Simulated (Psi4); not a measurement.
**HF/def2-TZVP (ints tolerance 1e-08, sweep point 4) run of GeSiH6O (SMILES [OH][GeH2][SiH3])**

What is the vertical electron affinity of GeSiH6O at HF/def2-TZVP (ints tolerance 1e-08, sweep point 4)? 

The results are computed with Psi4 1.11.

4 further runs of the same task are left out: 4 set aside as unsound or not needed. Runs told in other sessions of the task aren't counted.

## 1. The molecule

GeSiH6O: 9 atoms, total charge 0, spin state singlet. SMILES: `[OH][GeH2][SiH3]`. Geometry: relaxed at PBE0-D4/def2-TZVP. This is one conformer, not always the lowest.

Bond lengths: O1–Ge2 1.791 Å, Ge2–Si3 2.389 Å, O1–H4 0.960 Å, Ge2–H5 1.546 Å, Ge2–H6 1.536 Å, Si3–H7 1.488 Å, Si3–H8 1.488 Å, Si3–H9 1.486 Å. Some angles: O1–Ge2–Si3 109.9°, O1–Ge2–H5 109.2°, O1–Ge2–H6 103.6°, Si3–Ge2–H5 111.3°, Si3–Ge2–H6 113.0°, Ge2–O1–H4 112.4°, Ge2–Si3–H7 110.2°, Ge2–Si3–H8 109.3°, Ge2–Si3–H9 110.4°, H5–Ge2–H6 109.6°.

## 2. A single-point energy at HF/def2-TZVP (ints tolerance 1e-08, sweep point 4)

Input file geh6osi.in:

```
memory 1.6 GB

molecule m {
  0 1
  O     -1.665400     1.003200    -0.854800
  Ge     0.086300     0.899600    -0.495500
  Si     0.525800    -1.010700     0.870400
  H     -1.973400     0.267900    -1.389000
  H      0.873700     0.832100    -1.824400
  H      0.388100     2.226700     0.215900
  H      1.986000    -1.132800     1.128400
  H      0.060100    -2.236200     0.166300
  H     -0.192800    -0.896100     2.165800
  symmetry c1
}

set {
  basis def2-TZVP
  puream true
  scf_type direct
  ints_tolerance 1e-08
  maxiter 60
}

energy_value = energy("scf")
print_variables()
```

Started as:

```
$ psi4 geh6osi.in geh6osi.out -n 1
```

geh6osi.out:

```text
Psi4 1.11 release

   => Loading Basis Set <=

    Name: DEF2-TZVP
    Role: ORBITAL
    Keyword: BASIS

         ---------------------------------------------------------
                                   SCF
                              RHF Reference
                        1 Threads,   1525 MiB Core
         ---------------------------------------------------------

  ==> Geometry <==

    Molecular point group: c1
    Full point group: C1

    Geometry (in Angstrom), charge = 0, multiplicity = 1:

       Center              X                  Y                   Z               Mass
    ------------   -----------------  -----------------  -----------------  -----------------
         O           -1.629918053481     0.572962945845    -0.649195166184    15.994914619570
         GE           0.121781946519     0.469362945845    -0.289895166184    73.921177761000
         SI           0.561281946519    -1.440937054155     1.076004833816    27.976926534650
         H           -1.937918053481    -0.162337054155    -1.183395166184     1.007825032230
         H            0.909181946519     0.401862945845    -1.618795166184     1.007825032230
         H            0.423581946519     1.796462945845     0.421504833816     1.007825032230
         H            2.021481946519    -1.563037054155     1.334004833816     1.007825032230
         H            0.095581946519    -2.666437054155     0.371904833816     1.007825032230
         H           -0.157318053481    -1.326337054155     2.371404833816     1.007825032230

  Running in c1 symmetry.

  Rotational constants: A =      0.36291  B =      0.09728  C =      0.08173 [cm^-1]
  Rotational constants: A =  10879.73726  B =   2916.50057  C =   2450.19247 [MHz]
  Nuclear repulsion =  271.699821236091680

  Charge       = 0
  Multiplicity = 1
  Electrons    = 60
  Nalpha       = 30
  Nbeta        = 30

  ==> Algorithm <==

  SCF Algorithm Type is DIRECT.
  DIIS enabled.
  MOM disabled.
  Fractional occupation disabled.
  Guess Type is SAD.
  Energy threshold   = 1.00e-06
  Density threshold  = 1.00e-06
  Integral threshold = 1.00e-08

  ==> Primary Basis <==

  Basis Set: DEF2-TZVP
    Blend: DEF2-TZVP
    Number of shells: 64
    Number of basis functions: 152
    Number of Cartesian functions: 169
    Spherical Harmonics?: true
    Max angular momentum: 3

   => Loading Basis Set <=

    Name: (DEF2-TZVP AUX)
    Role: JKFIT
    Keyword: DF_BASIS_SCF

  Starting with a DF guess...

  ==> Integral Setup <==

  DFHelper Memory: AOs need 0.100 GiB; user supplied 1.118 GiB.
  SCF_SUBTYPE=INCORE selected. In-core MEM_DF algorithm will be used.
  Using in-core AOs.

  ==> MemDFJK: Density-Fitted J/K Matrices <==

    J tasked:                   Yes
    K tasked:                   Yes
    wK tasked:                   No
    Memory [MiB]:              1144
    Algorithm:                 Core
    Schwarz Cutoff:           1E-08
    Mask sparsity (%):       8.2497
    Fitting Condition:        1E-10

   => Auxiliary Basis Set <=

  Basis Set: (DEF2-TZVP AUX)
    Blend: DEF2-UNIVERSAL-JKFIT
    Number of shells: 159
    Number of basis functions: 579
    Number of Cartesian functions: 739
    Spherical Harmonics?: true
    Max angular momentum: 5

  Minimum eigenvalue in the overlap matrix is 1.9664363628E-03.
  Reciprocal condition number of the overlap matrix is 3.6465285199E-04.
    Using symmetric orthogonalization.

  ==> Pre-Iterations <==

  SCF Guess: Superposition of Atomic Densities via on-the-fly atomic UHF (no occupation information).

   -------------------------
    Irrep   Nso     Nmo
   -------------------------
     A        152     152
   -------------------------
    Total     152     152
   -------------------------

  ==> Iterations <==

                           Total Energy        Delta E     RMS |[F,P]|

   @DF-RHF iter SAD: -2438.18853121128450   -2.43819e+03   0.00000e+00
   @DF-RHF iter   1: -2441.40129671378645   -3.21277e+00   1.80493e-02 DIIS/ADIIS
   @DF-RHF iter   2: -2441.90240792164968   -5.01111e-01   1.65143e-02 DIIS/ADIIS
   @DF-RHF iter   3: -2442.70772380359904   -8.05316e-01   8.46445e-04 DIIS/ADIIS
   @DF-RHF iter   4: -2442.71342664358599   -5.70284e-03   2.32490e-04 DIIS/ADIIS
   @DF-RHF iter   5: -2442.71402179326014   -5.95150e-04   8.87225e-05 DIIS
   @DF-RHF iter   6: -2442.71412704464728   -1.05251e-04   2.20308e-05 DIIS
   @DF-RHF iter   7: -2442.71413957928917   -1.25346e-05   6.14356e-06 DIIS
   @DF-RHF iter   8: -2442.71414079693295   -1.21764e-06   1.31239e-06 DIIS
   @DF-RHF iter   9: -2442.71414085865581   -6.17229e-08   3.37642e-07 DIIS

  DF guess converged.

  ==> DirectJK: Integral-Direct J/K Matrices <==

    J tasked:                  Yes
    K tasked:                  Yes
    wK tasked:                  No
    Integrals threads:           1
    Screening Type:           CSAM
    Screening Cutoff:        1E-08
    Incremental Fock:           No

   @RHF iter  10: -2442.71419240610931   -2.44271e+03   3.11365e-06 DIIS
   @RHF iter  11: -2442.71419247949507   -7.33858e-08   3.84774e-07 DIIS
  Energy and wave function converged.

  ==> Post-Iterations <==

    Orbital Energies [Eh]
    ---------------------

    Doubly Occupied:

       1A   -405.241511     2A    -68.778208     3A    -52.148470
       4A    -46.236173     5A    -46.236158     6A    -46.236073
       7A    -20.545775     8A     -7.193668     9A     -6.129677
      10A     -5.169889    11A     -5.169292    12A     -5.169018
      13A     -4.235734    14A     -4.235607    15A     -4.235545
      16A     -1.649742    17A     -1.644546    18A     -1.643515
      19A     -1.640385    20A     -1.640183    21A     -1.307238
      22A     -0.764536    23A     -0.701913    24A     -0.622519
      25A     -0.526744    26A     -0.518533    27A     -0.494588
      28A     -0.490716    29A     -0.459519    30A     -0.393261

    Virtual:

      31A      0.098746    32A      0.123318    33A      0.128703
      34A      0.146502    35A      0.167770    36A      0.182057
      37A      0.191457    38A      0.206423    39A      0.256767
      40A      0.268636    41A      0.275110    42A      0.302859
      43A      0.326488    44A      0.330641    45A      0.357929
      46A      0.426760    47A      0.433701    48A      0.439424
      49A      0.460013    50A      0.489623    51A      0.498028
      52A      0.518927    53A      0.535038    54A      0.549963
      55A      0.573759    56A      0.598228    57A      0.624630
      58A      0.667811    59A      0.690988    60A      0.724677
      61A      0.739163    62A      0.766196    63A      0.805267
      64A      0.827723    65A      0.880318    66A      0.991774
      67A      1.038160    68A      1.067925    69A      1.073002
      70A      1.099428    71A      1.141163    72A      1.169589
      73A      1.190617    74A      1.217371    75A      1.231780
      76A      1.244036    77A      1.254405    78A      1.274707
      79A      1.284170    80A      1.311570    81A      1.319948
      82A      1.343537    83A      1.378815    84A      1.425243
      85A      1.438162    86A      1.477829    87A      1.500591
      88A      1.580992    89A      1.595505    90A      1.613075
      91A      1.675164    92A      1.742931    93A      1.795385
      94A      1.839732    95A      1.900490    96A      1.991582
      97A      2.088523    98A      2.122331    99A      2.143171
     100A      2.151638   101A      2.165886   102A      2.177806
     103A      2.195955   104A      2.223738   105A      2.246869
     106A      2.261455   107A      2.283490   108A      2.304836
     109A      2.461171   110A      2.537500   111A      2.564130
     112A      2.575979   113A      2.646664   114A      2.655552
     115A      2.702240   116A      2.781545   117A      2.815559
     118A      2.923332   119A      2.940384   120A      3.001984
     121A      3.029557   122A      3.092593   123A      3.144207
     124A      3.152778   125A      3.153860   126A      3.194927
     127A      3.273266   128A      3.320102   129A      3.363545
     130A      3.759299   131A      4.198752   132A      4.844978
     133A      4.865106   134A      5.198729   135A      5.593743
     136A      5.614728   137A      5.663877   138A      5.711876
     139A      5.869204   140A      5.941834   141A      6.230039
     142A      6.707567   143A      6.745826   144A      6.753342
     145A      6.874294   146A      6.934580   147A      7.062540
     148A      7.066931   149A      7.440216   150A      7.523312
     151A     11.102119   152A     45.104367

    Final Occupation by Irrep:
              A
    DOCC [    30 ]
    NA   [    30 ]
    NB   [    30 ]

  @RHF Final Energy: -2442.71419247949507

   => Energetics <=

    Nuclear Repulsion Energy =            271.6998212360916796
    One-Electron Energy =               -3945.9104864279670437
    Two-Electron Energy =                1231.4964727123801822
    Total Energy =                      -2442.7141924794950683

Computation Completed

Properties will be evaluated at   0.000000,   0.000000,   0.000000 [a0]

Properties computed using the SCF density matrix

 Multipole Moments:

 ------------------------------------------------------------------------------------
     Multipole            Electronic (a.u.)      Nuclear  (a.u.)        Total (a.u.)
 ------------------------------------------------------------------------------------

 L = 1.  Multiply by 2.5417464519 to convert [e a0] to [Debye]
 Dipole X            :          0.2598699            0.1326905            0.3925604
 Dipole Y            :          7.1799569           -7.7282679           -0.5483110
 Dipole Z            :         -4.4637455            4.3283988           -0.1353466
 Magnitude           :                                                    0.6877990

 ------------------------------------------------------------------------------------

	total time  =          9 seconds =       0.15 minutes

  Variable Map:
  ----------------------------------------------------------------------------
  "CURRENT ENERGY"           =>   -2442.714192479495
  "CURRENT REFERENCE ENERGY" =>   -2442.714192479495
  "DD SOLVATION ENERGY"      =>       0.000000000000
  "HF KINETIC ENERGY"        =>    2442.608127719678
  "HF POTENTIAL ENERGY"      =>   -4885.322320199173
  "HF TOTAL ENERGY"          =>   -2442.714192479495
  "HF VIRIAL RATIO"          =>       2.000043422749
  "NUCLEAR REPULSION ENERGY" =>     271.699821236092
  "ONE-ELECTRON ENERGY"      =>   -3945.910486427967
  "PCM POLARIZATION ENERGY"  =>       0.000000000000
  "PE ENERGY"                =>       0.000000000000
  "SCF ITERATION ENERGY"     =>   -2442.714192479495
  "SCF ITERATIONS"           =>      11.000000000000
  "SCF TOTAL ENERGY"         =>   -2442.714192479495
  "TWO-ELECTRON ENERGY"      =>    1231.496472712380

  Array Variable Map:
  ----------------------------------------------------------------------------
  "CURRENT DIPOLE"           =>       0.392560440181 ... -0.135346643096 1 by 3
  "SCF DIPOLE"               =>       0.392560440181 ... -0.135346643096 1 by 3
  "SCF TOTAL ENERGIES"       =>   -2442.714192406109 ... -2442.714192479495 1 by 2

    Psi4 run time: 0:00:09.33
```

Wall time 11 s (1 thread of AMD EPYC 7B13 (Zen 3), shared host); peak memory 0.32 GiB.

(Part 1 of 2 ends here.)
